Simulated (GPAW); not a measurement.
# ZnGaP (P-6m2) in GPAW: a series of runs

Aim: see how the results for ZnGaP move with the level of theory and the settings. Levels: PBEsol, PBEsol+D3(BJ), PBE. Tasks: relaxation of cell and atoms.

Everything below comes from runs of GPAW 26.7.0. Logs are shortened: lines on timing, memory, paths and dates and some standing lists are left out, and cuts for length are marked. The log counts tension as positive stress, the text compression.

### Step 1. Starting point

The structure is hexagonal, space group P-6m2 (No. 187). The conventional cell has a = 4.016 Å, b = 4.016 Å, c = 4.404 Å, α = 90.00°, β = 90.00°, γ = 120.00°. Zn (site symmetry -6m2) is surrounded by 3 P at 2.32 Å. Around Ga (site symmetry -6m2) lie 6 P at 3.20 Å and 6 Zn at 3.20 Å. P (site symmetry -6m2) has 3 Zn at 2.32 Å as nearest neighbours.

The cell was built by a generator and needn't be a form met in nature.

### Step 2. Relaxation of cell and atoms, PBEsol

Contents of run.py:

```python
from ase import Atoms
from ase.filters import FrechetCellFilter
from ase.io import write
from ase.optimize import BFGS
from gpaw import GPAW, PW, setup_paths

setup_paths.insert(0, '.')

atoms = Atoms(['Zn', 'Ga', 'P'],
              cell=[[4.015941706, 0.0, 0.0],
                    [-2.007970853, 3.4779075375, 0.0],
                    [0.0, 0.0, 4.4042]],
              scaled_positions=[[0.0, 0.0, 0.5],
                                [0.6666666667, 0.3333333333, 0.0],
                                [0.3333333333, 0.6666666667, 0.5]],
              pbc=True)

calc = GPAW(mode=PW(600),
            xc='PBEsol',
            kpts={'size': (8, 8, 6), 'gamma': True},
            occupations={'name': 'fermi-dirac', 'width': 0.05},
            nbands=20,
            convergence={'density': 1e-05, 'forces': 0.0001},
            maxiter=150,
            txt='gpaw.txt')
atoms.calc = calc
opt = BFGS(FrechetCellFilter(atoms), trajectory='relax.traj', logfile='-')
done = opt.run(fmax=0.02, steps=60)
calc.write('gs.gpw')
write('result.traj', atoms)
print('Converged:', done)
print('Cell:', atoms.cell.cellpar().round(4))
print('Volume:', round(atoms.get_volume(), 4))
print(atoms.get_scaled_positions().round(5))
```

Potentials or basis: PAW data sets generated in the run's folder for this functional, pw.

On the command line:

```
gpaw-setup -f PBEsol Ga P Zn
OMP_NUM_THREADS=1 python run.py
```

gpaw.txt:

```text
__  _  _
 | _ |_)|_||  |
 |__||  | ||/\| - 26.7.0

Input parameters:
  mode=PW(ecut=600.0),
  convergence={'density': 1e-05, 'forces': 0.0001},
  kpts=MonkhorstPack(size=(8, 8, 6), gamma=True),
  maxiter=150,
  nbands=20,
  occupations=Occupations(name='fermi-dirac', width=0.05),
  xc=XC(name='PBEsol')

Diagonalizing LCAO Hamiltonian
Converting LCAO to pw mode

         P
       Zn

             Ga

Atoms  # Å, Bohr magnetons
|   | symbol |         x |        y |        z |    initial magnetic moments |
|---|--------|-----------|----------|----------|-----------------------------|
| 0 |     Zn |  0.000000 | 0.000000 | 2.202100 | ( 0.0000,  0.0000,  0.0000) |
| 1 |     Ga |  2.007971 | 1.159303 | 0.000000 | ( 0.0000,  0.0000,  0.0000) |
| 2 |      P | -0.000000 | 2.318605 | 2.202100 | ( 0.0000,  0.0000,  0.0000) |

Unit cell  # Å
| periodic |         x |        y |        z |  lengths |     angles |
|----------|-----------|----------|----------|----------|------------|
|      yes |  4.015942 | 0.000000 | 0.000000 | 4.015942 |  90.000000 |
|      yes | -2.007971 | 3.477908 | 0.000000 | 4.015942 |  90.000000 |
|      yes |  0.000000 | 0.000000 | 4.404200 | 4.404200 | 120.000000 |

Number of symmetries: 12
Symmetry operations  # r_c * U_cc + t_c -> r_c
|    | kind |            matrix            |
|----|------|------------------------------|
|  0 |  σ   |  1, 1, 0,  0,-1, 0,  0, 0, 1 |
|  1 |  C2  |  1, 1, 0,  0,-1, 0,  0, 0,-1 |
|  2 |  E   |  1, 0, 0,  0, 1, 0,  0, 0, 1 |
|  3 |  σ   |  1, 0, 0,  0, 1, 0,  0, 0,-1 |
|  4 |  C3  |  0, 1, 0, -1,-1, 0,  0, 0, 1 |
|  5 |  S3  |  0, 1, 0, -1,-1, 0,  0, 0,-1 |
|  6 |  σ   |  0,-1, 0, -1, 0, 0,  0, 0, 1 |
|  7 |  C2  |  0,-1, 0, -1, 0, 0,  0, 0,-1 |
|  8 |  σ   | -1, 0, 0,  1, 1, 0,  0, 0, 1 |
|  9 |  C2  | -1, 0, 0,  1, 1, 0,  0, 0,-1 |
| 10 |  C3  | -1,-1, 0,  1, 0, 0,  0, 0, 1 |
| 11 |  S3  | -1,-1, 0,  1, 0, 0,  0, 0,-1 |
[... 215 lines left out ...]
No gap
No difference between direct/indirect transitions

Stress tensor  # eV/Ang^3
|        x |        y |        z |
|----------|----------|----------|
| 0.021335 | 0.000000 | 0.000000 |
| 0.000000 | 0.021335 | 0.000000 |
| 0.000000 | 0.000000 | 0.018553 |

Forces  # eV/Ang
|        x |       y |       z |
|----------|---------|---------|
|  0.00000 | 0.00000 | 0.00000 |  # Zn   0
| -0.00000 | 0.00000 | 0.00000 |  # Ga   1
|  0.00000 | 0.00000 | 0.00000 |  # P    2

Interpolating wave functions to new cell

         P
       Zn

             Ga

Atoms  # Å, Bohr magnetons
|   | symbol |         x |        y |        z |    initial magnetic moments |
|---|--------|-----------|----------|----------|-----------------------------|
| 0 |     Zn |  0.000000 | 0.000000 | 2.198114 | ( 0.0000,  0.0000,  0.0000) |
| 1 |     Ga |  2.003792 | 1.156890 | 0.000000 | ( 0.0000,  0.0000,  0.0000) |
| 2 |      P | -0.000000 | 2.313780 | 2.198114 | ( 0.0000,  0.0000,  0.0000) |

Unit cell  # Å
| periodic |         x |        y |        z |  lengths |     angles |
|----------|-----------|----------|----------|----------|------------|
|      yes |  4.007585 | 0.000000 | 0.000000 | 4.007585 |  90.000000 |
|      yes | -2.003792 | 3.470670 | 0.000000 | 4.007585 |  90.000000 |
|      yes |  0.000000 | 0.000000 | 4.396229 | 4.396229 | 120.000000 |

Number of symmetries: 12
Symmetry operations  # r_c * U_cc + t_c -> r_c
|    | kind |            matrix            |
|----|------|------------------------------|
|  0 |  σ   |  1, 1, 0,  0,-1, 0,  0, 0, 1 |
|  1 |  C2  |  1, 1, 0,  0,-1, 0,  0, 0,-1 |
|  2 |  E   |  1, 0, 0,  0, 1, 0,  0, 0, 1 |
|  3 |  σ   |  1, 0, 0,  0, 1, 0,  0, 0,-1 |
|  4 |  C3  |  0, 1, 0, -1,-1, 0,  0, 0, 1 |
|  5 |  S3  |  0, 1, 0, -1,-1, 0,  0, 0,-1 |
|  6 |  σ   |  0,-1, 0, -1, 0, 0,  0, 0, 1 |
|  7 |  C2  |  0,-1, 0, -1, 0, 0,  0, 0,-1 |
|  8 |  σ   | -1, 0, 0,  1, 1, 0,  0, 0, 1 |
|  9 |  C2  | -1, 0, 0,  1, 1, 0,  0, 0,-1 |
| 10 |  C3  | -1,-1, 0,  1, 0, 0,  0, 0, 1 |
| 11 |  S3  | -1,-1, 0,  1, 0, 0,  0, 0,-1 |
[... 232 lines left out ...]
         P
       Zn

             Ga

Atoms  # Å, Bohr magnetons
|   | symbol |         x |         y |         z |    initial magnetic moments |
|---|--------|-----------|-----------|-----------|-----------------------------|
| 0 |     Zn |  0.000000 | -0.000000 |  2.158540 | ( 0.0000,  0.0000,  0.0000) |
| 1 |     Ga |  1.965417 |  1.134734 | -0.000000 | ( 0.0000,  0.0000,  0.0000) |
| 2 |      P | -0.000000 |  2.269468 |  2.158540 | ( 0.0000,  0.0000,  0.0000) |

Unit cell  # Å
| periodic |         x |        y |         z |  lengths |     angles |
|----------|-----------|----------|-----------|----------|------------|
|      yes |  3.930834 | 0.000000 | -0.000000 | 3.930834 |  90.000000 |
|      yes | -1.965417 | 3.404202 |  0.000000 | 3.930834 |  90.000000 |
|      yes |  0.000000 | 0.000000 |  4.317079 | 4.317079 | 120.000000 |

Number of symmetries: 12
Symmetry operations  # r_c * U_cc + t_c -> r_c
|    | kind |            matrix            |
|----|------|------------------------------|
|  0 |  σ   |  1, 1, 0,  0,-1, 0,  0, 0, 1 |
|  1 |  C2  |  1, 1, 0,  0,-1, 0,  0, 0,-1 |
|  2 |  E   |  1, 0, 0,  0, 1, 0,  0, 0, 1 |
|  3 |  σ   |  1, 0, 0,  0, 1, 0,  0, 0,-1 |
|  4 |  C3  |  0, 1, 0, -1,-1, 0,  0, 0, 1 |
|  5 |  S3  |  0, 1, 0, -1,-1, 0,  0, 0,-1 |
|  6 |  σ   |  0,-1, 0, -1, 0, 0,  0, 0, 1 |
|  7 |  C2  |  0,-1, 0, -1, 0, 0,  0, 0,-1 |
|  8 |  σ   | -1, 0, 0,  1, 1, 0,  0, 0, 1 |
|  9 |  C2  | -1, 0, 0,  1, 1, 0,  0, 0,-1 |
| 10 |  C3  | -1,-1, 0,  1, 0, 0,  0, 0, 1 |
| 11 |  S3  | -1,-1, 0,  1, 0, 0,  0, 0,-1 |
[... 234 lines left out ...]
         P
       Zn

             Ga

Atoms  # Å, Bohr magnetons
|   | symbol |         x |        y |        z |    initial magnetic moments |
|---|--------|-----------|----------|----------|-----------------------------|
| 0 |     Zn |  0.000000 | 0.000000 | 2.157858 | ( 0.0000,  0.0000,  0.0000) |
| 1 |     Ga |  1.967547 | 1.135964 | 0.000000 | ( 0.0000,  0.0000,  0.0000) |
| 2 |      P | -0.000000 | 2.271927 | 2.157858 | ( 0.0000,  0.0000,  0.0000) |

Unit cell  # Å
| periodic |         x |         y |        z |  lengths |     angles |
|----------|-----------|-----------|----------|----------|------------|
|      yes |  3.935093 | -0.000000 | 0.000000 | 3.935093 |  90.000000 |
|      yes | -1.967547 |  3.407891 | 0.000000 | 3.935093 |  90.000000 |
|      yes |  0.000000 |  0.000000 | 4.315716 | 4.315716 | 120.000000 |

Number of symmetries: 12
Symmetry operations  # r_c * U_cc + t_c -> r_c
|    | kind |            matrix            |
|----|------|------------------------------|
|  0 |  σ   |  1, 1, 0,  0,-1, 0,  0, 0, 1 |
|  1 |  C2  |  1, 1, 0,  0,-1, 0,  0, 0,-1 |
|  2 |  E   |  1, 0, 0,  0, 1, 0,  0, 0, 1 |
|  3 |  σ   |  1, 0, 0,  0, 1, 0,  0, 0,-1 |
|  4 |  C3  |  0, 1, 0, -1,-1, 0,  0, 0, 1 |
|  5 |  S3  |  0, 1, 0, -1,-1, 0,  0, 0,-1 |
|  6 |  σ   |  0,-1, 0, -1, 0, 0,  0, 0, 1 |
|  7 |  C2  |  0,-1, 0, -1, 0, 0,  0, 0,-1 |
|  8 |  σ   | -1, 0, 0,  1, 1, 0,  0, 0, 1 |
|  9 |  C2  | -1, 0, 0,  1, 1, 0,  0, 0,-1 |
| 10 |  C3  | -1,-1, 0,  1, 0, 0,  0, 0, 1 |
| 11 |  S3  | -1,-1, 0,  1, 0, 0,  0, 0,-1 |
[... 212 lines left out ...]
No gap
No difference between direct/indirect transitions

Stress tensor  # eV/Ang^3
|         x |         y |        z |
|-----------|-----------|----------|
| -0.004531 |  0.000000 | 0.000000 |
|  0.000000 | -0.004531 | 0.000000 |
|  0.000000 |  0.000000 | 0.009852 |

Forces  # eV/Ang
|        x |       y |       z |
|----------|---------|---------|
|  0.00000 | 0.00000 | 0.00000 |  # Zn   0
| -0.00000 | 0.00000 | 0.00000 |  # Ga   1
| -0.00000 | 0.00000 | 0.00000 |  # P    2

Interpolating wave functions to new cell

         P
       Zn

             Ga

Atoms  # Å, Bohr magnetons
|   | symbol |         x |        y |         z |    initial magnetic moments |
|---|--------|-----------|----------|-----------|-----------------------------|
| 0 |     Zn |  0.000000 | 0.000000 |  2.142437 | ( 0.0000,  0.0000,  0.0000) |
| 1 |     Ga |  1.976756 | 1.141280 | -0.000000 | ( 0.0000,  0.0000,  0.0000) |
| 2 |      P | -0.000000 | 2.282561 |  2.142437 | ( 0.0000,  0.0000,  0.0000) |

Unit cell  # Å
| periodic |         x |         y |         z |  lengths |     angles |
|----------|-----------|-----------|-----------|----------|------------|
|      yes |  3.953511 | -0.000000 | -0.000000 | 3.953511 |  90.000000 |
|      yes | -1.976756 |  3.423841 | -0.000000 | 3.953511 |  90.000000 |
|      yes | -0.000000 |  0.000000 |  4.284875 | 4.284875 | 120.000000 |

Number of symmetries: 12
Symmetry operations  # r_c * U_cc + t_c -> r_c
|    | kind |            matrix            |
|----|------|------------------------------|
|  0 |  σ   |  1, 1, 0,  0,-1, 0,  0, 0, 1 |
|  1 |  C2  |  1, 1, 0,  0,-1, 0,  0, 0,-1 |
|  2 |  E   |  1, 0, 0,  0, 1, 0,  0, 0, 1 |
|  3 |  σ   |  1, 0, 0,  0, 1, 0,  0, 0,-1 |
|  4 |  C3  |  0, 1, 0, -1,-1, 0,  0, 0, 1 |
|  5 |  S3  |  0, 1, 0, -1,-1, 0,  0, 0,-1 |
|  6 |  σ   |  0,-1, 0, -1, 0, 0,  0, 0, 1 |
|  7 |  C2  |  0,-1, 0, -1, 0, 0,  0, 0,-1 |
|  8 |  σ   | -1, 0, 0,  1, 1, 0,  0, 0, 1 |
|  9 |  C2  | -1, 0, 0,  1, 1, 0,  0, 0,-1 |
| 10 |  C3  | -1,-1, 0,  1, 0, 0,  0, 0, 1 |
| 11 |  S3  | -1,-1, 0,  1, 0, 0,  0, 0,-1 |
[... 463 lines left out ...]
|          2 |        -2.515 |     2.000 |
|          3 |        -2.231 |     2.000 |
|          4 |        -2.053 |     2.000 |
|          5 |        -2.053 |     2.000 |
|          6 |         1.601 |     2.000 |
|          7 |         2.294 |     2.000 |
[... 8 lines left out ...]
|         16 |        14.010 |     0.000 |
|         17 |        15.262 |     0.000 |
|        ... |               |           |
|         19 |        15.830 |     0.000 |

No gap
No difference between direct/indirect transitions

Stress tensor  # eV/Ang^3
|         x |        y |        z |
|-----------|----------|----------|
|  0.003131 | 0.000000 | 0.000000 |
| -0.000000 | 0.003131 | 0.000000 |
| -0.000000 | 0.000000 | 0.004353 |

Forces  # eV/Ang
|        x |        y |        z |
|----------|----------|----------|
| -0.00000 |  0.00000 |  0.00000 |  # Zn   0
|  0.00000 | -0.00000 | -0.00000 |  # Ga   1
|  0.00000 | -0.00000 |  0.00000 |  # P    2

Interpolating wave functions to new cell

         P
       Zn

             Ga

Atoms  # Å, Bohr magnetons
|   | symbol |         x |         y |         z |    initial magnetic moments |
|---|--------|-----------|-----------|-----------|-----------------------------|
| 0 |     Zn |  0.000000 | -0.000000 |  2.098676 | ( 0.0000,  0.0000,  0.0000) |
| 1 |     Ga |  1.981308 |  1.143908 | -0.000000 | ( 0.0000,  0.0000,  0.0000) |
| 2 |      P | -0.000000 |  2.287817 |  2.098676 | ( 0.0000,  0.0000,  0.0000) |
[... 238 lines left out ...]
No gap
No difference between direct/indirect transitions

Stress tensor  # eV/Ang^3
|        x |        y |        z |
|----------|----------|----------|
| 0.001780 | 0.000000 | 0.000000 |
| 0.000000 | 0.001780 | 0.000000 |
| 0.000000 | 0.000000 | 0.000767 |

Forces  # eV/Ang
|       x |       y |        z |
|---------|---------|----------|
| 0.00000 | 0.00000 | -0.00000 |  # Zn   0
| 0.00000 | 0.00000 | -0.00000 |  # Ga   1
| 0.00000 | 0.00000 |  0.00000 |  # P    2

Interpolating wave functions to new cell

         P
       Zn

             Ga

Atoms  # Å, Bohr magnetons
|   | symbol |         x |         y |         z |    initial magnetic moments |
|---|--------|-----------|-----------|-----------|-----------------------------|
| 0 |     Zn |  0.000000 | -0.000000 |  2.095576 | ( 0.0000,  0.0000,  0.0000) |
| 1 |     Ga |  1.979543 |  1.142890 | -0.000000 | ( 0.0000,  0.0000,  0.0000) |
| 2 |      P | -0.000000 |  2.285779 |  2.095576 | ( 0.0000,  0.0000,  0.0000) |

Unit cell  # Å
| periodic |         x |         y |         z |  lengths |     angles |
|----------|-----------|-----------|-----------|----------|------------|
|      yes |  3.959085 | -0.000000 | -0.000000 | 3.959085 |  90.000000 |
|      yes | -1.979543 |  3.428669 | -0.000000 | 3.959085 |  90.000000 |
|      yes | -0.000000 | -0.000000 |  4.191153 | 4.191153 | 120.000000 |
[... 211 lines left out ...]
|          2 |        -2.424 |     2.000 |
|          3 |        -2.134 |     2.000 |
|          4 |        -1.953 |     2.000 |
|          5 |        -1.953 |     2.000 |
|          6 |         1.799 |     2.000 |
|          7 |         2.441 |     2.000 |
[... 8 lines left out ...]
|         16 |        14.256 |     0.000 |
|         17 |        15.423 |     0.000 |
|        ... |               |           |
|         19 |        16.058 |     0.000 |

No gap
No difference between direct/indirect transitions

Stress tensor  # eV/Ang^3
|        x |        y |         z |
|----------|----------|-----------|
| 0.000397 | 0.000000 |  0.000000 |
| 0.000000 | 0.000397 |  0.000000 |
| 0.000000 | 0.000000 | -0.000044 |

Forces  # eV/Ang
|        x |        y |       z |
|----------|----------|---------|
|  0.00000 | -0.00000 | 0.00000 |  # Zn   0
|  0.00000 |  0.00000 | 0.00000 |  # Ga   1
| -0.00000 | -0.00000 | 0.00000 |  # P    2

# Writing to gs.gpw (mode='')
```

Wall time 3.9 min (1 thread of Arm Neoverse V1, shared host); peak memory 0.37 GiB.

Results:

```
Free energy                            : -10.5220 eV
Relaxed volume                         : 18.96 Å³/atom
Relaxed cell                           : a = 3.959 Å, b = 3.959 Å, c = 4.191 Å, α = 90.00°, β = 90.00°, γ = 120.00°
Space group after relaxing (to 0.05 Å) : P-6m2 (No. 187)
Energy gained by relaxing              : 16.4 meV/atom
Ionic steps                            : 8
Pressure after relaxing                : 0.0 GPa
Band gap on the k mesh                 : none (metal or under the smearing width)
```

Step by step:
| step | energy change (eV) | largest force (eV/Å) | pressure (GPa) | volume (Å³) |
| --- | --- | --- | --- | --- |
| 1 | 0.0000 | 0.0000 | -3.27 | 61.51 |
| 2 | -0.0070 | 0.0000 | -2.98 | 61.15 |
| 3 | -0.0384 | 0.0000 | 0.12 | 57.77 |
| 4 | -0.0392 | 0.0000 | -0.04 | 57.88 |
| 5 | -0.0439 | 0.0000 | -0.54 | 58.00 |
| 6 | -0.0475 | 0.0000 | -0.57 | 57.63 |
| 7 | -0.0491 | 0.0000 | -0.23 | 57.08 |
| 8 | -0.0493 | 0.0000 | -0.04 | 56.89 |

Final structure:
```yaml
crystal:
  lattice:
    - [3.95909, 0.00000, 0.00000]
    - [-1.97954, 3.42867, 0.00000]
    - [0.00000, 0.00000, 4.19115]
  atoms:
    - { symbol: Zn, position: [0.00000, 0.00000, 0.50000] }
    - { symbol: Ga, position: [0.66667, 0.33333, 0.00000] }
    - { symbol: P, position: [0.33333, 0.66667, 0.50000] }
```

Levels at points of the mesh, in eV from the Fermi level:
```
           k point  band 8  band 9  band 10  band 11  band 12  band 13
(0.00, 0.00, 0.00)   -3.01   -0.77    -0.77     2.14     2.24     2.24
(0.00, 0.00, 0.50)   -0.54   -0.54     1.03     1.86     4.15     4.15
(0.50, 0.50, 0.00)   -2.95   -2.39    -0.79     1.62     1.65     2.70
(0.50, 0.50, 0.50)   -4.69   -3.61    -2.31     0.95     1.98     2.47
```

Caveat: the data sets keep Ga 3d, Li 1s and Be 1s frozen, and some such compounds lay over 1.5 % in volume off other programs; the real-space grid changes only in steps as the cell moves.

(Continued in part 2 of 3.)
